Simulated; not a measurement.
# Cd3SeS2: a closer look at a trial structure

The task, for Cd3SeS2: see whether it has a gap, which orbitals make up the states near it and how charge is shared and locate the band edges and the effective masses.

Method: DFT PBE, scalar-relativistic, plane waves, PAW.

## (1) The starting structure

The structure is trigonal, space group P3m1 (No. 156). The conventional cell has a = 4.252 Å, b = 4.252 Å, c = 10.428 Å, α = 90.00°, β = 90.00°, γ = 120.00°. Cd (site symmetry 3m) has 3 S at 2.59 Å and 1 Se at 2.68 Å as nearest neighbours. Around Cd (site symmetry 3m) lie 4 S at 2.57 to 2.59 Å. Around Cd (site symmetry 3m) lie 1 S at 2.56 Å and 3 Se at 2.65 Å. Around Se (site symmetry 3m) lie 4 Cd at 2.65 to 2.68 Å. Around S (site symmetry 3m) lie 4 Cd at 2.57 to 2.59 Å. Around S (site symmetry 3m) lie 4 Cd at 2.56 to 2.59 Å.

Coordinates:

```cif
data_structure
_symmetry_space_group_name_H-M 'P 1'
_symmetry_Int_Tables_number 1
_cell_length_a 4.2523
_cell_length_b 4.2523
_cell_length_c 10.4285
_cell_angle_alpha 90.000
_cell_angle_beta 90.000
_cell_angle_gamma 120.000
_cell_volume 163.30
loop_
_atom_site_label
_atom_site_type_symbol
_atom_site_fract_x
_atom_site_fract_y
_atom_site_fract_z
_atom_site_occupancy
Cd1 Cd 0.00000 0.00000 0.99097 1
Cd2 Cd 0.33333 0.66667 0.66659 1
Cd3 Cd 0.66667 0.33333 0.34292 1
Se1 Se 0.00000 0.00000 0.24786 1
S1 S 0.33333 0.66667 0.91300 1
S2 S 0.66667 0.33333 0.58866 1
```

The cell was relaxed beforehand at this level, from a generated guess; it needn't be the stable form of this composition. At a tolerance of 0.02 Å it has space group P3m1 (No. 156); it has 27.22 Å³/atom, an uncorrected energy of -0.64 eV/atom over the elements.

## (2) Electronic structure at the relaxed geometry

input.yaml

```yaml
crystal:
  lattice:
    - [4.2522952076, 0.0, 0.0]
    - [-2.1261476038, 3.6825956742, 0.0]
    - [0.0, 0.0, 10.4284924027]
  atoms:
    - { symbol: Cd, position: [0.0, 0.0, 0.9909713994] }
    - { symbol: Cd, position: [0.3333333333, 0.6666666667, 0.6665883905] }
    - { symbol: Cd, position: [0.6666666667, 0.3333333333, 0.3429167836] }
    - { symbol: Se, position: [0.0, 0.0, 0.2478583651] }
    - { symbol: S, position: [0.3333333333, 0.6666666667, 0.9130004031] }
    - { symbol: S, position: [0.6666666667, 0.3333333333, 0.5886646583] }
basis:
  ecutwfc: 420
kpoints:
  mp_grid: { grid: [6, 6, 4] }
  band_path:
    path:
      - [[0.0, 0.0, 0.0], [0.5, 0.0, 0.0], [0.33333333, 0.33333333, 0.0], [0.0, 0.0, 0.0], [0.0, 0.0, 0.5], [0.5, 0.0, 0.5], [0.33333333, 0.33333333, 0.5], [0.0, 0.0, 0.5]]
      - [[0.5, 0.0, 0.5], [0.5, 0.0, 0.0]]
      - [[0.33333333, 0.33333333, 0.5], [0.33333333, 0.33333333, 0.0]]
    npoints: 14
hamiltonian:
  xc: pbe
scf:
  occupations: { method: gaussian, width: 0.02 }
  n_extra_bands: 15
output:
  forces: true
  stress: true
  eigenvalues: true
  populations: true
  dos: { projected: true, de: 0.02, nscf_kmesh: { grid: [9, 9, 6] } }
  bader: true
  write_density: true
  write_potential: true
  elf: true
  volumetric_format: npy
```

Command:

```sh
dft run input.yaml --threads 1 --pin off --max-ram 2560MiB --backend cpu --events-out ev --progress --plain --runs-dir out
```

The program printed:

```text
Warning: RAYON_NUM_THREADS=1 ignored (pool sized by the plan → 1); use --threads N
scf.n_extra_bands = 15 over 44 filled bands (N_el = 88.0): the run solves 59 bands
Engine: dft, x86_64-unknown-linux-gnu
Pseudopotentials: kind: paw
Pseudopotential: Cd, paw, valence charge 20, recommended cutoff 420 eV (normal), Cd.paw
Pseudopotential: Se, paw, valence charge 16, recommended cutoff 420 eV (normal), Se.paw
Pseudopotential: S, paw, valence charge 6, recommended cutoff 420 eV (normal), S.paw
Functional definition: PBE
  parameter kappa = 0.804
  parameter beta = 0.06672455060314922
  exchange = pbe_x(kappa = kappa, mu = beta*pi^2/3)
  correlation = pbe_c(beta = beta)
Crystal: 6 atoms, lattice volume = 163.305 Å³
Basis set: ecut = 420 eV, 3185 PW (Γ), exchange–correlation on 60×60×144 points (8 copies of the dense FFT grid, shifted against one another)
Bands: 59, of which v1, the nominal top of the filled ones, is band 44 counted from 1 (43 counted from 0)
Symmetry: 6 space group operations
Space group: P3m1 (ITA 156), of the structure as read, at distance tolerance 5.5e-5 Å
k-points: 24 of 144 (time reversal used)
Non-local potential: Cd, projectors of the file, l = 0: 3, l = 1: 2, l = 2: 2, l = 3: 1
Non-local potential: Se, projectors of the file, l = 0: 2, l = 1: 2, l = 2: 3, l = 3: 1
Non-local potential: S, projectors of the file, l = 0: 2, l = 1: 2, l = 2: 2
PAW form: soft (Blöchl's): semilocal exchange-correlation on the pseudo side does not see the compensation charge
PAW one-centre angular grid: Cd, 590 points (default); XC on 64 Gauss nodes
PAW one-centre angular grid: Se, 590 points (default); XC on 64 Gauss nodes
PAW one-centre angular grid: S, 110 points (default); XC on 64 Gauss nodes
Initial density: superposition of atomic densities (neutral atoms: chi_scale 0, normalization atom), corrected by the library's trained network
Initial wavefunctions: pseudopotential atomic-orbital guess
Functional: x = pbe(κ = 0.804, μ = 0.2195149727645171), c = pbe(β = 0.06672455060314922)
SCF iter   1: F=—  HF=-32040.406378 eV  |F-HF|=—  |Δ(HF+E_count)|=         —  Δρ=7.25e-4  dr2=1.81e-3  ethr=1.77e-3  ⟨swp⟩=6.5  Hψ=5504  notcnv=0  defer=33
preconditioner: auto → Resta (q_TF=auto, 2.461 Å⁻¹)  ε∞=3.8  [insulator: Δε(μ)=0.644 eV  Ē_g=12.846 eV  σ=0.020 eV  W_gap=1.00  n_scr=38 (ndim 8)  ℏωp=21.4 eV  f_vac=0.171  D(μ)=0.00/eV (n_scr^D=0)  ε∞_Penn≈3.8]
SCF iter   2: F=—  HF=-32040.407889 eV  |F-HF|=—  |Δ(HF+E_count)|=   1.51e-3  Δρ=3.96e-4  dr2=4.89e-4  ethr=2.06e-6  ⟨swp⟩=2.0  Hψ=2331  notcnv=0  defer=170
SCF iter   3: F=—  HF=-32040.407937 eV  |F-HF|=—  |Δ(HF+E_count)|=   4.74e-5  Δρ=1.70e-4  dr2=4.59e-5  ethr=5.55e-7  ⟨swp⟩=2.0  Hψ=1853  notcnv=0  defer=170
SCF iter   4: F=—  HF=-32040.407838 eV  |F-HF|=—  |Δ(HF+E_count)|=   9.87e-5  Δρ=7.31e-5  dr2=1.12e-5  ethr=5.21e-8  ⟨swp⟩=2.1  Hψ=1789  notcnv=0  defer=170
SCF iter   5: F=—  HF=-32040.407852 eV  |F-HF|=—  |Δ(HF+E_count)|=   1.39e-5  Δρ=2.58e-5  dr2=1.87e-6  ethr=1.27e-8  ⟨swp⟩=2.0  Hψ=1832  notcnv=0  defer=170
SCF iter   6: F=—  HF=-32040.407853 eV  |F-HF|=—  |Δ(HF+E_count)|=   8.39e-7  Δρ=8.16e-6  dr2=1.26e-7  ethr=2.12e-9  ⟨swp⟩=2.0  Hψ=1955  notcnv=0  defer=170
SCF iter   7: F=-32040.407853 eV  HF=-32040.407853 eV  |F-HF|=1.55e-8  |Δ(HF+E_count)|=   2.27e-7  Δρ=3.55e-6  dr2=2.40e-8  ethr=1.14e-10  ⟨swp⟩=14.3  Hψ=9898  notcnv=0
SCF 1 converged in 7 iterations: F = -32040.407853 eV  dr2 = 2.40e-8
NSCF: frozen V_eff on 129 k-points
NSCF: frozen V_eff on 62 k-points
SCF converged after 7 iterations
Free energy (F): -32040.407853 eV
Harris-Foulkes:  -32040.407853 eV  (|F-HF|=1.55e-8)
Internal energy: -32040.407853 eV  (E = F + TS)
E sigma→0 (E₀):  -32040.407853 eV
Fermi energy:    6.933769 eV
--- Per-component energies (eV) ---
  E_band       = -1953.167171
  E_kinetic    = 1844.395741
  E_local      = -15043.243162  (includes V_loc(G=0)·N_el)
  E_nonlocal   = -437.839697
  E_hartree    = 7016.082200
  E_xc         = -827.294631
  E_vxc        = -936.041505  (∫ρ·V_xc dr)
  E_paw        = -15362.623538  (= ΣΔE_a)
  E_vpaw       = -1412.617106  (= ΣTr[D̂ρ^β])
  E_aug_tail   = -0.000577  (compensation charges beyond the density's cutoff)
  E_ewald      = -9229.884189
  E_smearing   = -0.000000  (= −TS)
  E_closure    = -0.000000  (closes the sum)
  Σ components = -32040.407853   (vs F -32040.407853, Δ=0.00e0)
--- Forces (eV/Å), atoms counted from 1 ---
  atom   1  Cd     0.00000000     0.00000000    -0.00049016
  atom   2  Cd     0.00000000     0.00000000     0.00053366
  atom   3  Cd     0.00000000     0.00000000     0.00036749
  atom   4  Se     0.00000000    -0.00000000    -0.00074465
  atom   5  S     -0.00000000    -0.00000000     0.00140389
  atom   6  S      0.00000000    -0.00000000    -0.00106638
  max |Σ_I F_I| component: 3.85e-6 eV/Å
--- Stress (GPa, compression-positive) ---
        0.000236       0.000000      -0.000000
        0.000000       0.000236      -0.000000
       -0.000000      -0.000000       0.001220
  P = ⅓ Tr σ = 0.0006 GPa (0.006 kbar)
--- Band table (eV; the first three rows and the last of 24) ---
  k-point 0: bands = ["-94.9356", "-94.9288", "-94.8395", "-56.0159", "-56.0013", "-56.0013", "-56.0007", "-55.9998", "-55.9998", "-55.9137", "-55.9137", "-55.9006", "-39.8606", "-39.8553", "-39.8553", "-39.8434", "-39.8434", "-5.7227", "-5.4647", "-5.4293", "-1.2239", "-1.2239", "-1.2073", "-1.1593", "-1.1593", "-1.0606", "-1.0606", "-0.8461", "-0.8461", "-0.8367", "-0.8367", "-0.8255", "-0.7770", "-0.7582", "-0.7582", "3.1192", "3.2170", "5.7077", "5.7077", "5.9512", "5.9512", "6.4020", "6.6012", "6.6012", "7.2659", "9.0109", "9.2733", "12.6699", "12.7558", "12.7558", "12.9437", "13.1152", "13.2005", "13.2005", "13.3969", "13.3969", "16.8232", "16.9533", "17.0147"]
  k-point 1: bands = ["-94.9356", "-94.9288", "-94.8395", "-56.0159", "-56.0013", "-56.0013", "-56.0007", "-55.9998", "-55.9998", "-55.9137", "-55.9137", "-55.9006", "-39.8606", "-39.8553", "-39.8553", "-39.8434", "-39.8434", "-5.6988", "-5.5401", "-5.3781", "-1.2192", "-1.2192", "-1.1877", "-1.1643", "-1.1643", "-1.0615", "-1.0615", "-0.9829", "-0.8497", "-0.8497", "-0.8329", "-0.8329", "-0.7572", "-0.7572", "-0.6060", "2.5576", "3.9878", "5.6766", "5.6766", "5.8087", "6.0033", "6.0033", "6.5777", "6.5777", "7.7903", "8.8917", "9.2397", "12.4101", "12.7438", "12.8406", "12.8406", "13.1666", "13.1666", "13.3506", "13.3506", "13.5051", "16.7559", "16.7559", "16.8480"]
  k-point 2: bands = ["-94.9356", "-94.9288", "-94.8395", "-56.0159", "-56.0013", "-56.0013", "-56.0007", "-55.9998", "-55.9998", "-55.9137", "-55.9137", "-55.9006", "-39.8606", "-39.8553", "-39.8553", "-39.8434", "-39.8434", "-5.6440", "-5.6191", "-5.3543", "-1.2134", "-1.2134", "-1.1704", "-1.1704", "-1.1452", "-1.0822", "-1.0623", "-1.0623", "-0.8520", "-0.8520", "-0.8304", "-0.8304", "-0.7562", "-0.7562", "-0.5141", "2.3217", "4.8360", "4.9647", "5.6526", "5.6526", "6.0512", "6.0512", "6.5514", "6.5514", "8.4127", "8.5094", "9.2145", "12.2615", "12.6123", "12.9990", "12.9990", "13.0714", "13.0714", "13.2899", "13.2899", "13.7230", "16.7321", "16.7321", "16.9367"]
  k-point 23: bands = ["-94.9356", "-94.9288", "-94.8395", "-56.0159", "-56.0015", "-56.0015", "-56.0007", "-56.0000", "-56.0000", "-55.9139", "-55.9139", "-55.9005", "-39.8606", "-39.8554", "-39.8553", "-39.8434", "-39.8434", "-5.2796", "-5.2764", "-5.2571", "-1.0731", "-1.0727", "-1.0522", "-1.0213", "-0.9967", "-0.9886", "-0.8736", "-0.8722", "-0.8553", "-0.8194", "-0.7775", "-0.7710", "-0.3858", "-0.3686", "-0.3610", "2.6163", "2.6393", "2.8152", "4.1973", "4.2076", "4.5446", "4.9344", "4.9506", "5.1688", "10.8848", "10.9988", "11.0212", "11.7603", "11.9210", "12.1411", "13.0853", "13.1578", "13.4829", "14.9113", "14.9822", "15.2879", "15.8396", "15.8522", "16.2977"]
--- Löwdin populations: 6 sites ---
  site symbol       q [e]
     0     Cd     18.7529
     1     Cd     18.7462
     2     Cd     18.7695
     3     Se     17.0378
     4      S      7.0630
     5      S      7.0647
  spilling = 0.006431 (of n_electrons = 88.000000)
--- Bader charges: 6 sites ---
  site symbol  charge [e]  shift [e]
     0     Cd      0.8327     0.0028
     1     Cd      0.8561     0.0031
     2     Cd      0.7455     0.0027
     3     Se     -0.7262     0.0025
     4      S     -0.8528     0.0031
     5      S     -0.8553     0.0031
  estimated error of the sums over rays = 3.3e-4 e
```

It took 85 s on 1 thread of AMD EPYC 9R45 (Zen 5), shared host.

The SCF converged, but the job hit its time limit in the analysis after it, so its record is incomplete and it isn't used below.

## (3) Static run: bands, density of states and charges

Changes to input.yaml since step 2:

```diff
@@ -16,8 +16,2 @@
   mp_grid: { grid: [6, 6, 4] }
-  band_path:
-    path:
-      - [[0.0, 0.0, 0.0], [0.5, 0.0, 0.0], [0.33333333, 0.33333333, 0.0], [0.0, 0.0, 0.0], [0.0, 0.0, 0.5], [0.5, 0.0, 0.5], [0.33333333, 0.33333333, 0.5], [0.0, 0.0, 0.5]]
-      - [[0.5, 0.0, 0.5], [0.5, 0.0, 0.0]]
-      - [[0.33333333, 0.33333333, 0.5], [0.33333333, 0.33333333, 0.0]]
-    npoints: 14
 hamiltonian:
@@ -33,3 +27,3 @@
   dos: { projected: true, de: 0.02, nscf_kmesh: { grid: [9, 9, 6] } }
-  bader: true
+  bader: false
   write_density: true
```

Command:

```sh
dft run input.yaml --threads 1 --pin off --max-ram 2560MiB --backend cpu --events-out ev --progress --plain --runs-dir out
```

The program printed (excerpt; [...] marks lines left out):

```text
Warning: RAYON_NUM_THREADS=1 ignored (pool sized by the plan → 1); use --threads N
scf.n_extra_bands = 15 over 44 filled bands (N_el = 88.0): the run solves 59 bands
[...]
[... 5 set-up lines as earlier in the session ...]
[...]
Crystal: 6 atoms, lattice volume = 163.305 Å³
Basis set: ecut = 420 eV, 3185 PW (Γ), exchange–correlation on 60×60×144 points (8 copies of the dense FFT grid, shifted against one another)
Bands: 59, of which v1, the nominal top of the filled ones, is band 44 counted from 1 (43 counted from 0)
[... 2 set-up lines as earlier in the session ...]
[...]
SCF converged after 7 iterations
Free energy (F): -32040.407853 eV
[...]
E sigma→0 (E₀):  -32040.407853 eV
Fermi energy:    6.933769 eV
[...]
--- Forces (eV/Å), atoms counted from 1 ---
  atom   1  Cd     0.00000000     0.00000000    -0.00049016
  atom   2  Cd     0.00000000     0.00000000     0.00053366
  atom   3  Cd     0.00000000     0.00000000     0.00036749
  atom   4  Se     0.00000000    -0.00000000    -0.00074465
  atom   5  S     -0.00000000    -0.00000000     0.00140389
  atom   6  S      0.00000000    -0.00000000    -0.00106638
[...]
--- Stress (GPa, compression-positive) ---
        0.000236       0.000000      -0.000000
        0.000000       0.000236      -0.000000
       -0.000000      -0.000000       0.001220
  P = ⅓ Tr σ = 0.0006 GPa (0.006 kbar)
--- Band table (eV; the first three rows and the last of 24) ---
[...]
--- Löwdin populations: 6 sites ---
  site symbol       q [e]
     0     Cd     18.7529
     1     Cd     18.7462
     2     Cd     18.7695
     3     Se     17.0378
     4      S      7.0630
     5      S      7.0647
  spilling = 0.006431 (of n_electrons = 88.000000)
```

Wall time 26 s (1 thread of AMD EPYC 9R45 (Zen 5), shared host); peak memory 0.68 GiB.

Site by site:

| atom | Löwdin electrons |
| --- | --- |
| Cd1 | 18.75 |
| Cd2 | 18.75 |
| Cd3 | 18.77 |
| Se4 | 17.04 |
| S5 | 7.06 |
| S6 | 7.06 |

The Löwdin counts miss 0.57 of the 88 electrons, which the atomic orbitals do not span, so they are no charges.

Density in a lattice plane of the grid's cell (edges 4.25 and 10.43 Å, at 0.000 of the third edge), which holds Cd and Se.

Values in e/Å³, 12 rows by 6 columns:
```
 2.51  0.50  0.18  0.23  0.18  0.50
 0.04  0.04  0.07  0.10  0.07  0.04
 0.01  0.02  0.05  0.08  0.05  0.02
 0.01  0.04  0.15  0.31  0.15  0.04
 0.01  0.04  0.17  0.34  0.17  0.04
 0.01  0.02  0.06  0.11  0.06  0.02
 0.05  0.04  0.06  0.09  0.06  0.04
 0.77  0.39  0.16  0.19  0.16  0.39
42.45  1.86  0.19  0.08  0.19  1.86
 0.94  0.42  0.08  0.02  0.08  0.42
 0.85  0.27  0.05  0.02  0.05  0.27
25.59  3.48  0.15  0.10  0.15  3.48
```
Columns run along the first of these edges and rows up along the second, over one cell in 6 and 12 even steps from the bottom left corner. Atoms in the plane (fractional): Cd at (0.00, 0.99), Se at (0.00, 0.25).

ELF in the same plane.

Ten even steps from ' ' (0.01) to '@' (0.91):
```
##++::::++##++::::++
--::..--**##**--..::
......::++++++::....
        ......      
        ......      
      ..........    
    ..::::::::::..  
    ..--++++++--..  
    ..--******--..  
      ..--==--..    
        ......      
==--::..........::--
####**::......::**##
**%%%%++......++%%%%
..++%%##::..::##%%++
**##%%**::  ::**%%##
%%%%##--      --##%%
::::....      ....::
++==::..........::==
@@##--..--==--..--##
```
Columns run along the first of these edges and rows up along the second, over one cell in 10 and 20 even steps from the bottom left corner. Atoms in the plane (fractional): Cd at (0.00, 0.99), Se at (0.00, 0.25).

Both are smooth fields of the valence electrons: close to the nuclei they are not physical.

Outside the cores ELF peaks at 0.89 in the shell around S, 0.8 Å from S; 0.82 in the shell around Se, 0.9 Å from Se.

## (4) Seeking the band edges over the whole zone

Changes to input.yaml since step 3:

```diff
@@ -16,2 +16,3 @@
   mp_grid: { grid: [6, 6, 4] }
+  band_path: { path: [VBM, CBM], npoints: 2 }
 hamiltonian:
@@ -20,13 +21,11 @@
   occupations: { method: gaussian, width: 0.02 }
-  n_extra_bands: 15
 output:
-  forces: true
-  stress: true
+  forces: false
+  stress: false
   eigenvalues: true
-  populations: true
-  dos: { projected: true, de: 0.02, nscf_kmesh: { grid: [9, 9, 6] } }
-  bader: false
-  write_density: true
-  write_potential: true
-  elf: true
-  volumetric_format: npy
+checkpoint:
+  read: start.run
+  write: ck
+  compress: false
+  write_wavefunctions: false
+  write_every: 100000
```

Command:

```sh
dft run input.yaml --threads 1 --pin off --max-ram 2560MiB --backend cpu --events-out ev --progress --plain --runs-dir out
```

The program printed (excerpt; [...] marks lines left out):

```text
[...]
SCF converged after 2 iterations
Free energy (F): -32040.407897 eV
[...]
E sigma→0 (E₀):  -32040.407897 eV
Fermi energy:    6.933744 eV
[...]
--- Band table (eV; the first three rows and the last of 24) ---
[...]
```

It took 20 s on 1 thread of AMD EPYC 9R45 (Zen 5), shared host; peak memory 0.48 GiB.

start.run is the saved state of the run that this one goes on from.

(Part 1 of 2 ends here.)
